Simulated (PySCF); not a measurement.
# [GeH3]− (SMILES [GeH3-]): CCSDTQ/STO-3G

What is the energy change on altering one bond length of [GeH3]− at CCSDTQ/STO-3G? 

The results are computed with PySCF 2.14.0.

7 further runs of the same task are left out: 7 set aside as unsound or not needed.

### Step 1. Starting point

The species is [GeH3]− (4 atoms), meant as a singlet with charge -1. SMILES: `[GeH3-]`. The shape comes from GFN2-xTB, which is rough for such elements, and wasn't checked as a minimum.

Bond lengths: Ge1–H2 1.750 Å, Ge1–H3 1.752 Å, Ge1–H4 1.758 Å. Angles: H2–Ge1–H3 89.2°, H2–Ge1–H4 89.5°, H3–Ge1–H4 89.4°.

### Step 2. The energy at CCSDTQ/STO-3G

Input file input.xyz:

```xyz
4

Ge     0.468920    -0.274960    -0.542070
H      0.935040     0.154290     1.089240
H     -0.940860    -1.090590     0.102250
H     -0.463100     1.211260    -0.649430
```

Input file calc.py:

```python
from pyscf import gto, cc

mol = gto.Mole()
mol.atom = 'input.xyz'
mol.charge = -1
mol.max_memory = 1860
mol.verbose = 3
mol.basis = 'sto-3g'
mol.spin = 0
mol.build()

calc0 = mol.RHF()
calc0.conv_tol = 1e-10
calc0.kernel()
if not calc0.converged:
    calc0 = calc0.newton().run(calc0.mo_coeff, calc0.mo_occ)

mycc = cc.CCSDTQ(calc0, frozen=9)
mycc.kernel()
e_final = mycc.e_tot
print('Final energy', e_final)
```

Command:

```sh
$ OMP_NUM_THREADS=1 python calc.py
```

What it wrote:

```text
converged SCF energy = -2053.23666034963
_make_eris_incore_RCCSDTQ
RCCSDTQ converged
E(RCCSDTQ) = -2053.306259425588   E_corr = -0.06959907596081261
E_corr(same-spin) = -0.000392570552318311
E_corr(oppo-spin) = -0.0692065054084943
Final energy -2053.306259425588
```

Run time: 5.7 s. Hardware: 1 thread of Arm Neoverse V2, shared host; peak memory 0.13 GiB.

### Step 3. The distorted shape at the same level

Input file input.py:

```python
from pyscf import gto, cc

mol = gto.Mole()
mol.atom = 'Ge 0.934904 -1.018029 -0.488393; H 1.401024 -0.588779 1.142917; H -0.474876 -1.833659 0.155927; H -0.463100 1.211260 -0.649430'
mol.charge = -1
mol.verbose = 3
mol.basis = 'sto-3g'
mol.max_memory = 1860
mol.build()

hf = mol.RHF()
hf.conv_tol = 1e-10
hf.kernel()
if not hf.converged:
    hf = hf.newton().run(hf.mo_coeff, hf.mo_occ)

mycc = cc.CCSDTQ(hf, frozen=9)
mycc.kernel()
e_final = mycc.e_tot
print(f'total energy: {e_final:.8f} hartree')
```

Command:

```sh
$ OMP_NUM_THREADS=1 python input.py
```

What it wrote:

```text
converged SCF energy = -2053.09256588223
_make_eris_incore_RCCSDTQ
RCCSDTQ converged
E(RCCSDTQ) = -2053.196922235953   E_corr = -0.1043563537251845
E_corr(same-spin) = -0.000491073189436176
E_corr(oppo-spin) = -0.103865280535748
total energy: -2053.19692224 hartree
```

It took 6.9 s on 1 thread of Arm Neoverse V2, shared host; peak memory 0.13 GiB.

### Step 4. Summary of results

Level: CCSDTQ/STO-3G, 9 core orbitals frozen.

| quantity | value |
| --- | --- |
| first shape: total energy | -2053.30626 Eh |
| first shape: HOMO energy (Hartree–Fock orbitals) | 2.02 eV |
| first shape: LUMO energy (Hartree–Fock orbitals) | 18.57 eV |
| first shape: HOMO–LUMO gap (to an unbound level, set by the basis) | 16.55 eV |
| first shape: correlation energy (9 core orbitals frozen) | -69.6 mEh |
| first shape: T1 diagnostic | 0.008 |
| distorted shape: total energy | -2053.19692 Eh |
| distorted shape: HOMO energy (Hartree–Fock orbitals) | 2.46 eV |
| distorted shape: LUMO energy (Hartree–Fock orbitals) | 12.81 eV |
| distorted shape: HOMO–LUMO gap (to an unbound level, set by the basis) | 10.35 eV |
| distorted shape: correlation energy (9 core orbitals frozen) | -104.4 mEh |
| distorted shape: T1 diagnostic | 0.036 |
| energy change with the Ge1–H4 bond stretched from 1.758 to 2.636 Å | 2.975 eV |

With the Ge1–H4 bond stretched from 1.758 to 2.636 Å the energy rises by 2.98 eV (69 kcal/mol). The first shape isn't relaxed at this level, so the change isn't measured from a minimum. The minimal basis adds a large error of its own. The HOMO (first shape) lies at positive energy, 2.02 eV: the electron is unbound at this level or held by a compact basis; values depend on the basis. The HOMO (distorted shape) lies at positive energy, 2.46 eV: the electron is unbound at this level or held by a compact basis; values depend on the basis.
